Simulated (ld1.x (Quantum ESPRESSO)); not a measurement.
# Pseudopotential generation for niobium: PAW, LDA (PW92)

Do these settings give a usable potential? It is generated, then checked for transferability, scattering, ghosts and hardness.

Method: ld1.x (Quantum ESPRESSO) 7.5, LDA (PW92), scalar-relativistic.

## 1. Starting point

The settings as typed:

```json
{"element": "niobium (Nb, Z = 41)", "type": "PAW", "frozen core": "[Ar] 3d10", "valence charge": "13", "reference configuration": "4s2 4p6 4d4 5s1 5p0", "partial waves": "4s (bound): rcut 1.90, rcutus 2.15 bohr; 5s (bound): rcut 1.90, rcutus 2.15 bohr; 4p (bound): rcut 2.25, rcutus 2.55 bohr; 5p (bound, empty): rcut 2.25, rcutus 2.55 bohr; 4d (bound): rcut 1.65, rcutus 2.15 bohr; 4d channel at 1.6 Ry: rcut 1.65, rcutus 2.15 bohr", "local potential": "all-electron potential smoothed inside 2.15 bohr (lloc = -1)", "core correction": "a·sin(br)/r model core inside 1.25 bohr", "augmentation charge": "BESSEL, radius 1.65 bohr"}
```

The outer shells as boxes (Hund's rule for the drawing; the calculation is spin-unpolarised):

```
[Ar] core
3d [↑↓][↑↓][↑↓][↑↓][↑↓]
4s [↑↓]
4p [↑↓][↑↓][↑↓]
4d [↑ ][↑ ][↑ ][↑ ][  ]
5s [↑ ]
5p [  ][  ][  ]
```

An earlier all-electron run gives the scale for the radii.

All-electron outer shells of the reference configuration (LDA (PW92), scalar-relativistic, ld1.x):

| shell | level (eV) | outermost node (bohr) | outermost maximum (bohr) |
| --- | --- | --- | --- |
| 3p | -346.47 | 0.17 | 0.39 |
| 3d | -196.59 | – | 0.33 |
| 4s | -58.46 | 0.53 | 1.02 |
| 4p | -34.61 | 0.54 | 1.12 |
| 5s | -4.19 | 1.40 | 3.04 |
| 4d | -3.21 | 0.55 | 1.51 |
| 5p | -1.22 | 1.62 | 4.21 |

## 2. Generation

The input, Nb.in:

```
 &input
   title='Nb', zed=41., rel=1, dft='PW', iswitch=3,
   config='[Kr] 4d4 5s1 5p0',
   nld=3, rlderiv=2.75, eminld=-6.0, emaxld=5.0, deld=0.02
 /
 &inputp
   pseudotype=3, lpaw=.true., tm=.true., lloc=-1, rcloc=2.15,
   nlcc=.true., rcore=1.25,
   which_augfun='BESSEL', rmatch_augfun=1.65,
   file_pseudopw='Nb.UPF', file_wfcaegen='ae.wfc', file_wfcncgen='nc.wfc', file_beta='beta', file_chi='chi', file_wfcusgen='us.wfc'
 /
6
4S  1  0   2.00   0.00  1.90  2.15  0.0
5S  2  0   1.00   0.00  1.90  2.15  0.0
4P  2  1   6.00   0.00  2.25  2.55  0.0
5P  3  1   0.00   0.00  2.25  2.55  0.0
4D  3  2   4.00   0.00  1.65  2.15  0.0
4D  3  2   0.00   1.60  1.65  2.15  0.0
 &test
   configts(1)='4s2 4p6 4d4 5s1 5p0'
 /
```

Run with:

```
$ ld1.x < Nb.in > Nb.out
```

The output, Nb.out (without the banner and most projector matrices):

```text
     Program LD1 v.7.5
     --------------------------- All-electron run ----------------------------

     Nb
     scalar relativistic calculation

     atomic number is 41.00
     dft =PW   lsd =0 sic =0 latt =0  beta=0.20 tr2=1.0E-14
     Exchange-correlation= PW
                           (   1   4   0   0   0   0   0)
     mesh =1227 r(mesh) = 100.62774 a.u. xmin = -7.00 dx = 0.01250
     1 Ry =  13.60569312 eV, c = 137.03599908

     n l     nl                  e(Ry)          e(Ha)          e(eV)
     1 0     1S 1( 2.00)     -1380.4395      -690.2197    -18781.8356
     2 0     2S 1( 2.00)      -193.1360       -96.5680     -2627.7485
     2 1     2P 1( 6.00)      -172.5887       -86.2943     -2348.1887
     3 0     3S 1( 2.00)       -32.1809       -16.0905      -437.8437
     3 1     3P 1( 6.00)       -25.4651       -12.7326      -346.4706
     4 0     4S 1( 2.00)        -4.2970        -2.1485       -58.4637
     4 1     4P 1( 6.00)        -2.5439        -1.2719       -34.6115
     3 2     3D 1(10.00)       -14.4491        -7.2245      -196.5896
     4 2     4D 1( 4.00)        -0.2358        -0.1179        -3.2076
     5 0     5S 1( 1.00)        -0.3083        -0.1542        -4.1949
     5 1     5P 1( 0.00)        -0.0897        -0.0449        -1.2207

     final scf error:  2.6E-15 reached in  32 iterations

     Etot =   -7631.091569 Ry,   -3815.545785 Ha, -103826.290084 eV

     Ekin =    7854.867371 Ry,    3927.433686 Ha,  106870.914974 eV
     Encl =  -18393.086457 Ry,   -9196.543228 Ha, -250250.689916 eV
     Eh   =    3136.226939 Ry,    1568.113470 Ha,   42670.541300 eV
     Exc  =    -229.099423 Ry,    -114.549711 Ha,   -3117.056441 eV

     normalization and overlap integrals

     s(1S/1S) =  1.000000  <r> =   0.0361  <r2> =    0.0018  r(max) =   0.0235
     s(2S/2S) =  1.000000  <r> =   0.1582  <r2> =    0.0295  r(max) =   0.1335
     s(2P/2P) =  1.000000  <r> =   0.1378  <r2> =    0.0232  r(max) =   0.1066
     s(3S/3S) =  1.000000  <r> =   0.4441  <r2> =    0.2261  r(max) =   0.3961
     s(3P/3P) =  1.000000  <r> =   0.4465  <r2> =    0.2322  r(max) =   0.3912
     s(4S/4S) =  1.000000  <r> =   1.1576  <r2> =    1.5219  r(max) =   1.0242
     s(4P/4P) =  1.000000  <r> =   1.3025  <r2> =    1.9520  r(max) =   1.1179
     s(3D/3D) =  1.000000  <r> =   0.4333  <r2> =    0.2265  r(max) =   0.3325
     s(4D/4D) =  1.000000  <r> =   2.2161  <r2> =    6.2603  r(max) =   1.5090
     s(5S/5S) =  1.000000  <r> =   3.6832  <r2> =   15.5822  r(max) =   3.0387
     s(5P/5P) =  1.000000  <r> =   5.2701  <r2> =   32.5743  r(max) =   4.2056

     ------------------------ End of All-electron run ------------------------

     --------------------- Generating PAW atomic setup --------------------

      Generating local potential from pseudized AE potential:
      Matching radius rcloc =   2.1500

      Local pseudo, rcloc= 2.141 Estimated cut-off energy=     5.44 Ry

      Computing core charge for nlcc:

       r > 1.25 : true rho core
       r < 1.25 : rho core = a sin(br)/r    a=   0.58  b=   2.28

      Integrated core pseudo-charge :   0.36
      Wfc-us  4S rcutus= 2.141  Estimated cut-off energy=    12.35 Ry
      Wfc-us  5S rcutus= 2.141  Estimated cut-off energy=    25.30 Ry
      Wfc-us  4P rcutus= 2.551  Estimated cut-off energy=    13.52 Ry
      Wfc-us  5P rcutus= 2.551  Estimated cut-off energy=    25.46 Ry
      Wfc-us  4D rcutus= 2.141  Estimated cut-off energy=    24.87 Ry
      Wfc-us  4D rcutus= 2.141  Estimated cut-off energy=    40.68 Ry

     Required augmentation: BESSEL   radius:    1.650000
     Suggested rho cutoff for augmentation:  35.70 Ry

     Estimated PAW energy = -325.266633 Ryd

     The PAW screened D coefficients
     0.64910     1.88355     0.00000     0.00000     0.00000     0.00000
     1.88355     1.00393     0.00000     0.00000     0.00000     0.00000
     0.00000     0.00000    -1.77212     0.33204     0.00000     0.00000
     0.00000     0.00000     0.33204    -0.05551     0.00000     0.00000
     0.00000     0.00000     0.00000     0.00000    -0.39734    -0.31503
     0.00000     0.00000     0.00000     0.00000    -0.31503    -0.44088

     The PAW descreened D coefficients (US)
     1.23203    -0.07791     0.00000     0.00000     0.00000     0.00000
    -0.07791    -0.67560     0.00000     0.00000     0.00000     0.00000
     0.00000     0.00000     3.32580    -1.14555     0.00000     0.00000
     0.00000     0.00000    -1.14555    -2.08209     0.00000     0.00000
     0.00000     0.00000     0.00000     0.00000     0.55772     0.24347
     0.00000     0.00000     0.00000     0.00000     0.24347    -0.20730

     ------------------- End of pseudopotential generation -------------------

     [... the all-electron block is printed once more ...]


     Computing logarithmic derivative in   2.76682
     Computing logarithmic derivative in   2.76682
     Computing the partial wave expansion
     R is outside the sphere for l=    0 j= 0.00
     R is outside the sphere for l=    0 j= 0.00
     R is outside the sphere for l=    1 j= 0.00
     R is outside the sphere for l=    1 j= 0.00
     R is outside the sphere for l=    2 j= 0.00
     R is outside the sphere for l=    2 j= 0.00

     ---------------------- Testing the pseudopotential ----------------------

     Nb
     scalar relativistic calculation

     atomic number is 41.00   valence charge is 13.00
     dft = SLA  PW   NOGX NOGC   lsd =0 sic =0 latt =0  beta=0.20 tr2=1.0E-14
     mesh =1227 r(mesh) = 100.62774 xmin = -7.00 dx = 0.01250

     n l     nl             e AE (Ry)        e PS (Ry)    De AE-PS (Ry)
     1 0     4S   1( 2.00)       -4.29700       -4.29698       -0.00002
     2 1     4P   1( 6.00)       -2.54390       -2.54387       -0.00002
     3 2     4D   1( 4.00)       -0.23575       -0.23574       -0.00001
     2 0     5S   1( 1.00)       -0.30832       -0.30833        0.00001
     3 1     5P   1( 0.00)       -0.08972       -0.08972        0.00000

     eps = 1.4E-15  iter = 10

     Etot =   -7631.091569 Ry,   -3815.545785 Ha, -103826.290084 eV
     Etotps =  -325.266600 Ry,    -162.633300 Ha,   -4425.477546 eV

     Ekin =     164.624096 Ry,      82.312048 Ha,    2239.824930 eV
     Encl =    -353.635837 Ry,    -176.817918 Ha,   -4811.460674 eV
     Ehrt =      92.844716 Ry,      46.422358 Ha,    1263.216710 eV
     Ecxc =    -229.099575 Ry,    -114.549787 Ha,   -3117.058512 eV
     (Ecc =      -0.224838 Ry,      -0.112419 Ha,      -3.059082 eV)

     ---------------------- End of pseudopotential test ----------------------
```

Wall time 2.7 s (1 thread of Neoverse-V2, shared host). (Generation and the later configuration tests together.)

Partial waves on a coarse radial grid (AE all-electron, PS pseudo):

```
r (bohr)    5s AE    5s PS    4s AE   4s PS
   0.128   0.0954   0.2194   0.3322  0.2255
   0.255  -0.1214   0.4145  -0.4151  0.4374
   0.382  -0.1467   0.5678  -0.5309  0.6265
   0.510  -0.0092   0.6662  -0.0916  0.7849
   0.638   0.1423   0.7021   0.4276  0.9042
   0.765   0.2382   0.6773   0.8072  0.9801
   0.893   0.2679   0.6002   1.0145  1.0135
   1.020   0.2423   0.4851   1.0770  1.0062
   1.148   0.1789   0.3463   1.0428  0.9632
   1.275   0.0948   0.2013   0.9535  0.8924
   1.402   0.0018   0.0620   0.8388  0.8020
   1.530  -0.0923  -0.0640   0.7171  0.6999
   1.658  -0.1814  -0.1714   0.6008  0.5952
   1.785  -0.2616  -0.2597   0.4966  0.4958
   1.912  -0.3322  -0.3324   0.4057  0.4059
   2.040  -0.3932  -0.3933   0.3280  0.3281
   2.168  -0.4442  -0.4442   0.2632  0.2632
   2.295  -0.4853  -0.4853   0.2105  0.2105
   2.422  -0.5179  -0.5179   0.1675  0.1675
   2.550  -0.5429  -0.5429   0.1325  0.1325
   2.678  -0.5609  -0.5609   0.1045  0.1045
   2.805  -0.5726  -0.5726   0.0824  0.0824
   2.932  -0.5791  -0.5791   0.0647  0.0647
   3.060  -0.5809  -0.5809   0.0507  0.0507
   3.188  -0.5789  -0.5789   0.0396  0.0396
   3.315  -0.5735  -0.5735   0.0310  0.0310
```

(Continued in part 2 of 2.)
